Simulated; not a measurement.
# Be started in the widest void in zincblende SiGe, 65 atoms, charge +2

How high is the barrier for this jump? The start is relaxed, a band joins it to the far end, and PBEsol and HSE06 are the levels used.

All numbers are computed with an electronic-structure code (PAW, plane waves).

### Step 1. Starting point

65 atoms (32 Si, 32 Ge, 1 Be); a = 11.079 Å, b = 11.079 Å, c = 11.079 Å, α = 90.00°, β = 90.00°, γ = 90.00°. All atoms were shaken off their sites by about 0.02 Å along each axis. Defect site 1: (0.500, 0.500, 0.750).

The runs, in order: (2) PBEsol relaxation at the single k point (¼, ¼, ¼), on 1 × NVIDIA GB200 with 8 threads of Arm Neoverse-V2; (3) HSE06 single point at the single k point (¼, ¼, ¼), on 1 × NVIDIA GB200 with 8 threads of Arm Neoverse-V2; (4) PBEsol band at the single k point (¼, ¼, ¼), on 1 × NVIDIA GB200 with 8 threads of Arm Neoverse-V2; (5) HSE06 single point at the single k point (¼, ¼, ¼), on 1 × NVIDIA GB200 with 8 threads of Arm Neoverse-V2.

### Step 2. PBEsol relaxation in the fixed cell

in.yaml reads:

```yaml
crystal:
  lattice:
    - [11.079496, 0.000000, 0.000000]
    - [0.000000, 11.079496, 0.000000]
    - [0.000000, 0.000000, 11.079496]
  atoms:
    - { symbol: Si, position: [0.998498, 0.999203, 0.002144] }
    - { symbol: Si, position: [0.998675, 0.001655, 0.501534] }
    - { symbol: Si, position: [0.001122, 0.499709, 0.999488] }
    - { symbol: Si, position: [0.001041, 0.500171, 0.499775] }
    - { symbol: Si, position: [0.501896, 0.001344, 0.999585] }
    - { symbol: Si, position: [0.501513, 0.001034, 0.499517] }
    - { symbol: Si, position: [0.496712, 0.502783, 0.998948] }
    - { symbol: Si, position: [0.502249, 0.500621, 0.501767] }
    - { symbol: Si, position: [0.247109, 0.248965, 0.997973] }
    - { symbol: Si, position: [0.247675, 0.249141, 0.497128] }
    - { symbol: Si, position: [0.249583, 0.745411, 0.000011] }
    - { symbol: Si, position: [0.250450, 0.747600, 0.500428] }
    - { symbol: Si, position: [0.749615, 0.251932, 0.001672] }
    - { symbol: Si, position: [0.749855, 0.250847, 0.498935] }
    - { symbol: Si, position: [0.750689, 0.751768, 0.002275] }
    - { symbol: Si, position: [0.748799, 0.749067, 0.501774] }
    - { symbol: Si, position: [0.250627, 0.002752, 0.253394] }
    - { symbol: Si, position: [0.247333, 0.997199, 0.750651] }
    - { symbol: Si, position: [0.251982, 0.503813, 0.251316] }
    - { symbol: Si, position: [0.253062, 0.500848, 0.750060] }
    - { symbol: Si, position: [0.749568, 0.001004, 0.249573] }
    - { symbol: Si, position: [0.746434, 0.997332, 0.749306] }
    - { symbol: Si, position: [0.750007, 0.498479, 0.248485] }
    - { symbol: Si, position: [0.750629, 0.498755, 0.748278] }
    - { symbol: Si, position: [0.997596, 0.250584, 0.252867] }
    - { symbol: Si, position: [0.000308, 0.249787, 0.749045] }
    - { symbol: Si, position: [0.001533, 0.752597, 0.249291] }
    - { symbol: Si, position: [0.002438, 0.749301, 0.751787] }
    - { symbol: Si, position: [0.500685, 0.252789, 0.247830] }
    - { symbol: Si, position: [0.501884, 0.255552, 0.749147] }
    - { symbol: Si, position: [0.500570, 0.751108, 0.246562] }
    - { symbol: Si, position: [0.496731, 0.749488, 0.751045] }
    - { symbol: Ge, position: [0.124086, 0.124561, 0.128304] }
    - { symbol: Ge, position: [0.125141, 0.122479, 0.625773] }
    - { symbol: Ge, position: [0.127204, 0.623387, 0.123310] }
    - { symbol: Ge, position: [0.125007, 0.628585, 0.627586] }
    - { symbol: Ge, position: [0.625974, 0.124336, 0.127152] }
    - { symbol: Ge, position: [0.626156, 0.122846, 0.626068] }
    - { symbol: Ge, position: [0.624117, 0.625949, 0.123641] }
    - { symbol: Ge, position: [0.625365, 0.626435, 0.625876] }
    - { symbol: Ge, position: [0.376043, 0.375572, 0.124304] }
    - { symbol: Ge, position: [0.378411, 0.375003, 0.625206] }
    - { symbol: Ge, position: [0.374031, 0.877089, 0.127150] }
    - { symbol: Ge, position: [0.377285, 0.875744, 0.623159] }
    - { symbol: Ge, position: [0.875927, 0.375782, 0.125399] }
    - { symbol: Ge, position: [0.874931, 0.374228, 0.622507] }
    - { symbol: Ge, position: [0.870297, 0.873734, 0.123779] }
    - { symbol: Ge, position: [0.877720, 0.876423, 0.626766] }
    - { symbol: Ge, position: [0.375092, 0.121283, 0.377203] }
    - { symbol: Ge, position: [0.373273, 0.124916, 0.872151] }
    - { symbol: Ge, position: [0.375121, 0.624125, 0.374538] }
    - { symbol: Ge, position: [0.376923, 0.624478, 0.873847] }
    - { symbol: Ge, position: [0.877264, 0.125909, 0.376965] }
    - { symbol: Ge, position: [0.874855, 0.124275, 0.877856] }
    - { symbol: Ge, position: [0.875061, 0.625345, 0.376929] }
    - { symbol: Ge, position: [0.875734, 0.625687, 0.875365] }
    - { symbol: Ge, position: [0.124841, 0.376860, 0.378405] }
    - { symbol: Ge, position: [0.125316, 0.375698, 0.875640] }
    - { symbol: Ge, position: [0.126895, 0.875371, 0.375694] }
    - { symbol: Ge, position: [0.124543, 0.876295, 0.872564] }
    - { symbol: Ge, position: [0.625013, 0.373276, 0.375092] }
    - { symbol: Ge, position: [0.624658, 0.375932, 0.873325] }
    - { symbol: Ge, position: [0.620678, 0.874801, 0.374152] }
    - { symbol: Ge, position: [0.627712, 0.876400, 0.873003] }
    - { symbol: Be, position: [0.499340, 0.499689, 0.752565] }
  symmetry: { detect: false }
kpoints:
  mp_grid: { grid: [1, 1, 1], shift: [0.25, 0.25, 0.25] }
hamiltonian:
  xc: pbesol
total_charge: 2
scf:
  occupations: { method: fermi_dirac, width: 0.01 }
relax:
  f_tol: 0.03
  max_steps: 80
  escape_saddle: false
  adjacent_minimum: "off"
output:
  forces: true
  eigenvalues: true
  populations: true
  charged_corrections: { epsilon: 14 }
```

Command:

```
$ dft run in.yaml --threads 8 --pin off --max-ram 118750MiB --runs-dir r --events-out ev --progress --plain --backend cuda --devices 0, --max-vram 170GiB
```

The log of this run was not kept. Its report gave:

| item | value |
| --- | --- |
| plane waves | 26745 |
| k points | 1 |
| bands | 353 |
| electrons | 576 |
| SCF iterations of the last step | 6 |
| free energy (eV) | -156101.8092 |
| E at zero smearing (eV) | -156101.8092 |
| Fermi energy (eV) | 7.481 |
| largest force (eV/Å) | 0.014 on atom 65 |
| monopole term (eV) | 0.527 |

Run time: 3.9 s. Hardware: 1 × NVIDIA GB200 with 8 threads of Arm Neoverse-V2, shared host; peak host memory 2 GiB.

The walk:

| accepted step | energy change (eV) | largest force component (eV/Å) | SCF cycles |
| --- | --- | --- | --- |
| 1 | 0.000 | 1.234 | 7 |
| 2 | -0.640 | 0.198 | 5 |
| 3 | -0.666 | 0.054 | 5 |
| 4 | -0.669 | 0.010 | 6 |

Largest shifts, less the median shift:

| atom | shift (Å) | dx | dy | dz |
| --- | --- | --- | --- | --- |
| Si11 | 0.112 | -0.025 | 0.099 | 0.046 |
| Ge42 | 0.088 | -0.069 | -0.032 | -0.044 |
| Si16 | 0.084 | 0.051 | 0.052 | -0.041 |
| Ge52 | 0.079 | -0.051 | 0.044 | 0.042 |
| Si30 | 0.078 | -0.020 | -0.075 | 0.003 |
| Ge47 | 0.075 | 0.066 | 0.029 | 0.023 |
| Si13 | 0.069 | 0.046 | -0.045 | 0.025 |
| Ge62 | 0.065 | 0.036 | -0.036 | 0.040 |

The shell about the placed atom Be65 (Å):

| atom | before (Å) | after (Å) | own shift (Å) |
| --- | --- | --- | --- |
| Ge52 | 2.357 | 2.425 | 0.081 |
| Ge62 | 2.366 | 2.430 | 0.066 |
| Ge40 | 2.427 | 2.451 | 0.036 |
| Ge42 | 2.386 | 2.492 | 0.089 |
| Si7 | 2.730 | 2.747 | 0.056 |
| Si32 | 2.768 | 2.779 | 0.049 |
| Si20 | 2.729 | 2.783 | 0.047 |
| Si24 | 2.785 | 2.794 | 0.034 |

Top filled level 7.157 eV, lowest empty level 7.798 eV: 0.64 eV apart at the single k point (¼, ¼, ¼).

### Step 3. HSE06 single point

in.yaml reads:

```yaml
crystal:
  lattice:
    - [11.079496, 0.000000, 0.000000]
    - [0.000000, 11.079496, 0.000000]
    - [0.000000, 0.000000, 11.079496]
  atoms:
    - { symbol: Si, position: [0.000030, 0.000444, 0.000489] }
    - { symbol: Si, position: [0.999483, 0.999526, 0.499101] }
    - { symbol: Si, position: [0.000856, 0.500441, 0.999415] }
    - { symbol: Si, position: [0.999794, 0.499861, 0.500512] }
    - { symbol: Si, position: [0.500398, 0.000775, 0.999432] }
    - { symbol: Si, position: [0.499583, 0.999882, 0.500504] }
    - { symbol: Si, position: [0.500461, 0.500765, 0.001692] }
    - { symbol: Si, position: [0.499717, 0.499681, 0.498166] }
    - { symbol: Si, position: [0.249274, 0.249280, 0.000271] }
    - { symbol: Si, position: [0.245165, 0.245535, 0.495777] }
    - { symbol: Si, position: [0.247178, 0.754186, 0.004364] }
    - { symbol: Si, position: [0.249299, 0.750350, 0.499153] }
    - { symbol: Si, position: [0.753622, 0.247748, 0.004175] }
    - { symbol: Si, position: [0.750337, 0.249324, 0.499156] }
    - { symbol: Si, position: [0.751422, 0.751404, 0.001165] }
    - { symbol: Si, position: [0.753247, 0.753574, 0.498260] }
    - { symbol: Si, position: [0.249158, 0.999706, 0.249682] }
    - { symbol: Si, position: [0.250608, 0.999766, 0.749814] }
    - { symbol: Si, position: [0.250659, 0.499811, 0.249646] }
    - { symbol: Si, position: [0.248913, 0.499986, 0.749790] }
    - { symbol: Si, position: [0.750385, 0.000099, 0.250357] }
    - { symbol: Si, position: [0.749631, 0.000814, 0.750306] }
    - { symbol: Si, position: [0.749682, 0.500443, 0.250631] }
    - { symbol: Si, position: [0.752209, 0.500416, 0.750379] }
    - { symbol: Si, position: [0.999621, 0.249216, 0.249555] }
    - { symbol: Si, position: [0.999742, 0.250722, 0.749825] }
    - { symbol: Si, position: [0.999888, 0.750596, 0.250446] }
    - { symbol: Si, position: [0.000817, 0.749599, 0.750288] }
    - { symbol: Si, position: [0.499646, 0.250725, 0.249712] }
    - { symbol: Si, position: [0.499854, 0.248626, 0.749602] }
    - { symbol: Si, position: [0.500376, 0.749581, 0.250589] }
    - { symbol: Si, position: [0.500317, 0.752101, 0.750592] }
    - { symbol: Ge, position: [0.124957, 0.124969, 0.125259] }
    - { symbol: Ge, position: [0.123586, 0.123661, 0.626328] }
    - { symbol: Ge, position: [0.124593, 0.624824, 0.126296] }
    - { symbol: Ge, position: [0.125244, 0.625909, 0.623904] }
    - { symbol: Ge, position: [0.624635, 0.124855, 0.126181] }
    - { symbol: Ge, position: [0.625937, 0.125086, 0.623802] }
    - { symbol: Ge, position: [0.626974, 0.626912, 0.125393] }
    - { symbol: Ge, position: [0.626836, 0.626760, 0.622969] }
    - { symbol: Ge, position: [0.373974, 0.374078, 0.124318] }
    - { symbol: Ge, position: [0.372039, 0.371935, 0.621480] }
    - { symbol: Ge, position: [0.377165, 0.876345, 0.126162] }
    - { symbol: Ge, position: [0.373865, 0.874655, 0.623886] }
    - { symbol: Ge, position: [0.876267, 0.377264, 0.126021] }
    - { symbol: Ge, position: [0.874750, 0.373933, 0.623801] }
    - { symbol: Ge, position: [0.876033, 0.876200, 0.126085] }
    - { symbol: Ge, position: [0.876027, 0.876010, 0.627067] }
    - { symbol: Ge, position: [0.375995, 0.124141, 0.373929] }
    - { symbol: Ge, position: [0.374045, 0.125220, 0.875820] }
    - { symbol: Ge, position: [0.373995, 0.626000, 0.374922] }
    - { symbol: Ge, position: [0.372142, 0.628308, 0.877817] }
    - { symbol: Ge, position: [0.875234, 0.124941, 0.374862] }
    - { symbol: Ge, position: [0.875731, 0.125210, 0.874859] }
    - { symbol: Ge, position: [0.875622, 0.624983, 0.375240] }
    - { symbol: Ge, position: [0.875623, 0.626858, 0.876708] }
    - { symbol: Ge, position: [0.123877, 0.376283, 0.373769] }
    - { symbol: Ge, position: [0.125332, 0.374077, 0.875777] }
    - { symbol: Ge, position: [0.124900, 0.875291, 0.374915] }
    - { symbol: Ge, position: [0.124748, 0.876149, 0.874851] }
    - { symbol: Ge, position: [0.626006, 0.374010, 0.374862] }
    - { symbol: Ge, position: [0.627764, 0.372551, 0.877160] }
    - { symbol: Ge, position: [0.624688, 0.875865, 0.375124] }
    - { symbol: Ge, position: [0.626898, 0.875615, 0.876733] }
    - { symbol: Be, position: [0.500028, 0.501253, 0.753718] }
  symmetry: { detect: false }
kpoints:
  mp_grid: { grid: [1, 1, 1], shift: [0.25, 0.25, 0.25] }
hamiltonian:
  xc: hse06
total_charge: 2
scf:
  occupations: { method: fermi_dirac, width: 0.01 }
output:
  forces: true
  eigenvalues: true
  populations: true
  charged_corrections: { epsilon: 14 }
  eigenstates: { kpoints: [[0.25, 0.25, 0.25]], e_range: [-6.0, 6.0], localisation: true }
```

Command:

```
$ dft run in.yaml --threads 8 --pin off --max-ram 118750MiB --runs-dir r --events-out ev --progress --plain --backend cuda --devices 0, --max-vram 170GiB
```

The log of this run was not kept. Its report gave:

| item | value |
| --- | --- |
| plane waves | 26745 |
| k points | 1 |
| bands | 353 |
| electrons | 576 |
| SCF iterations | 23 |
| outer exchange loops | 2 |
| free energy (eV) | -157933.3038 |
| E at zero smearing (eV) | -157933.3038 |
| Fermi energy (eV) | 7.506 |
| largest force (eV/Å) | 0.045 on atom 40 |
| monopole term (eV) | 0.527 |

It took 24 s on 1 × NVIDIA GB200 with 8 threads of Arm Neoverse-V2, shared host; peak host memory 4.3 GiB.

At the single k point (¼, ¼, ¼) the filled levels end at 6.883 eV and the empty ones begin at 8.122 eV, a spacing of 1.24 eV.

The states next to the gap (eigenstates.tsv), from the top filled level:

| level (eV) | spin | filling | atoms sharing it | main element | its share | largest atom |
| --- | --- | --- | --- | --- | --- | --- |
| -0.56 | both | 2.00 | 54.9 | Si | 0.51 | – |
| 0.00 | both | 2.00 | 64.2 | Si | 0.50 | – |
| 0.00 | both | 2.00 | 64.2 | Si | 0.50 | – |
| 1.24 | both | 0.00 | 20.6 | Si | 0.46 | Be65 (0.18) |
| 1.80 | both | 0.00 | 60.9 | Si | 0.54 | – |
| 1.81 | both | 0.00 | 61.6 | Si | 0.54 | – |

The largest force by HSE06 is only 0.05 eV/Å (on Ge40), so the positions lie close to this level's own in this cell.

### Step 4. The band

Edit in.yaml of step 3 so:

```diff
@@ -75,3 +75,3 @@
 hamiltonian:
-  xc: hse06
+  xc: pbesol
 total_charge: 2
@@ -79,7 +79,72 @@
   occupations: { method: fermi_dirac, width: 0.01 }
-output:
-  forces: true
-  eigenvalues: true
-  populations: true
-  charged_corrections: { epsilon: 14 }
-  eigenstates: { kpoints: [[0.25, 0.25, 0.25]], e_range: [-6.0, 6.0], localisation: true }
+neb:
+  images: 5
+  f_tol: 0.06
+  max_iterations: 90
+  relax_end_points: true
+  final_atoms:
+    - { symbol: Si, position: [0.000030, 0.000444, 0.000489] }
+    - { symbol: Si, position: [0.999483, 0.999526, 0.499101] }
+    - { symbol: Si, position: [0.000856, 0.500441, 0.999415] }
+    - { symbol: Si, position: [0.999794, 0.499861, 0.500512] }
+    - { symbol: Si, position: [0.500398, 0.000775, 0.999432] }
+    - { symbol: Si, position: [0.499583, 0.999882, 0.500504] }
+    - { symbol: Si, position: [0.500461, 0.500765, 0.001692] }
+    - { symbol: Si, position: [0.499717, 0.499681, 0.498166] }
+    - { symbol: Si, position: [0.249274, 0.249280, 0.000271] }
+    - { symbol: Si, position: [0.245165, 0.245535, 0.495777] }
+    - { symbol: Si, position: [0.247178, 0.754186, 0.004364] }
+    - { symbol: Si, position: [0.249299, 0.750350, 0.499153] }
+    - { symbol: Si, position: [0.753622, 0.247748, 0.004175] }
+    - { symbol: Si, position: [0.750337, 0.249324, 0.499156] }
+    - { symbol: Si, position: [0.751422, 0.751404, 0.001165] }
+    - { symbol: Si, position: [0.753247, 0.753574, 0.498260] }
+    - { symbol: Si, position: [0.249158, 0.999706, 0.249682] }
+    - { symbol: Si, position: [0.250608, 0.999766, 0.749814] }
+    - { symbol: Si, position: [0.250659, 0.499811, 0.249646] }
+    - { symbol: Si, position: [0.248913, 0.499986, 0.749790] }
+    - { symbol: Si, position: [0.750385, 0.000099, 0.250357] }
+    - { symbol: Si, position: [0.749631, 0.000814, 0.750306] }
+    - { symbol: Si, position: [0.749682, 0.500443, 0.250631] }
+    - { symbol: Si, position: [0.752209, 0.500416, 0.750379] }
+    - { symbol: Si, position: [0.999621, 0.249216, 0.249555] }
+    - { symbol: Si, position: [0.999742, 0.250722, 0.749825] }
+    - { symbol: Si, position: [0.999888, 0.750596, 0.250446] }
+    - { symbol: Si, position: [0.000817, 0.749599, 0.750288] }
+    - { symbol: Si, position: [0.499646, 0.250725, 0.249712] }
+    - { symbol: Si, position: [0.499854, 0.248626, 0.749602] }
+    - { symbol: Si, position: [0.500376, 0.749581, 0.250589] }
+    - { symbol: Si, position: [0.500317, 0.752101, 0.750592] }
+    - { symbol: Ge, position: [0.124957, 0.124969, 0.125259] }
+    - { symbol: Ge, position: [0.123586, 0.123661, 0.626328] }
+    - { symbol: Ge, position: [0.124593, 0.624824, 0.126296] }
+    - { symbol: Ge, position: [0.125244, 0.625909, 0.623904] }
+    - { symbol: Ge, position: [0.624635, 0.124855, 0.126181] }
+    - { symbol: Ge, position: [0.625937, 0.125086, 0.623802] }
+    - { symbol: Ge, position: [0.626974, 0.626912, 0.125393] }
+    - { symbol: Ge, position: [0.626836, 0.626760, 0.622969] }
+    - { symbol: Ge, position: [0.373974, 0.374078, 0.124318] }
+    - { symbol: Ge, position: [0.372039, 0.371935, 0.621480] }
+    - { symbol: Ge, position: [0.377165, 0.876345, 0.126162] }
+    - { symbol: Ge, position: [0.373865, 0.874655, 0.623886] }
+    - { symbol: Ge, position: [0.876267, 0.377264, 0.126021] }
+    - { symbol: Ge, position: [0.874750, 0.373933, 0.623801] }
+    - { symbol: Ge, position: [0.876033, 0.876200, 0.126085] }
+    - { symbol: Ge, position: [0.876027, 0.876010, 0.627067] }
+    - { symbol: Ge, position: [0.375995, 0.124141, 0.373929] }
+    - { symbol: Ge, position: [0.374045, 0.125220, 0.875820] }
+    - { symbol: Ge, position: [0.373995, 0.626000, 0.374922] }
+    - { symbol: Ge, position: [0.372142, 0.628308, 0.877817] }
+    - { symbol: Ge, position: [0.875234, 0.124941, 0.374862] }
+    - { symbol: Ge, position: [0.875731, 0.125210, 0.874859] }
+    - { symbol: Ge, position: [0.875622, 0.624983, 0.375240] }
+    - { symbol: Ge, position: [0.875623, 0.626858, 0.876708] }
+    - { symbol: Ge, position: [0.123877, 0.376283, 0.373769] }
+    - { symbol: Ge, position: [0.125332, 0.374077, 0.875777] }
+    - { symbol: Ge, position: [0.124900, 0.875291, 0.374915] }
+    - { symbol: Ge, position: [0.124748, 0.876149, 0.874851] }
+    - { symbol: Ge, position: [0.626006, 0.374010, 0.374862] }
+    - { symbol: Ge, position: [0.627764, 0.372551, 0.877160] }
+    - { symbol: Ge, position: [0.624688, 0.875865, 0.375124] }
+    - { symbol: Ge, position: [0.626898, 0.875615, 0.876733] }
+    - { symbol: Be, position: [0.625028, 0.626253, 0.878718] }
```

Command:

```
$ dft run in.yaml --threads 8 --pin off --max-ram 118750MiB --runs-dir r --events-out ev --progress --plain --backend cuda --devices 0, --max-vram 170GiB
```

The log of this run was not kept. Its report gave:

| item | value |
| --- | --- |
| plane waves | 26745 |
| k points | 1 |
| bands | 353 |
| electrons | 576 |
| SCF iterations of the last step | 6 |
| free energy (eV) | -156101.8007 |
| E at zero smearing (eV) | -156101.8007 |
| Fermi energy (eV) | 7.511 |
| largest force (eV/Å) | 0.031 on atom 65 |

Run time: 26 s. Hardware: 1 × NVIDIA GB200 with 8 threads of Arm Neoverse-V2, shared host; peak host memory 2.8 GiB.

The converged band, image by image:

| image | path (Å) | energy (eV) | Be65: x | y | z (Å) |
| --- | --- | --- | --- | --- | --- |
| 0 | 0.00 | 0.000 | 5.540 | 5.554 | 8.351 |
| 1 | 0.36 | 0.006 | 5.748 | 5.757 | 8.541 |
| 2 | 0.73 | 0.008 | 5.960 | 5.966 | 8.745 |
| 3 | 1.12 | -0.003 | 6.185 | 6.189 | 8.965 |
| 4 | 1.51 | -0.021 | 6.409 | 6.412 | 9.186 |
| 5 | 1.90 | -0.040 | 6.632 | 6.635 | 9.407 |
| 6 | 2.29 | -0.053 | 6.853 | 6.855 | 9.624 |

At the highest image the nearest atoms to Be65 are Ge52 at 2.33 Å, Ge62 at 2.34 Å, Ge40 at 2.34 Å, Si7 at 2.45 Å, Si32 at 2.46 Å.

The barrier read from these images is 0.01 eV, at the single k point (¼, ¼, ¼) in a cell of 65 atoms; the order of the top was left open.

(Part 1 of 2 ends here.)
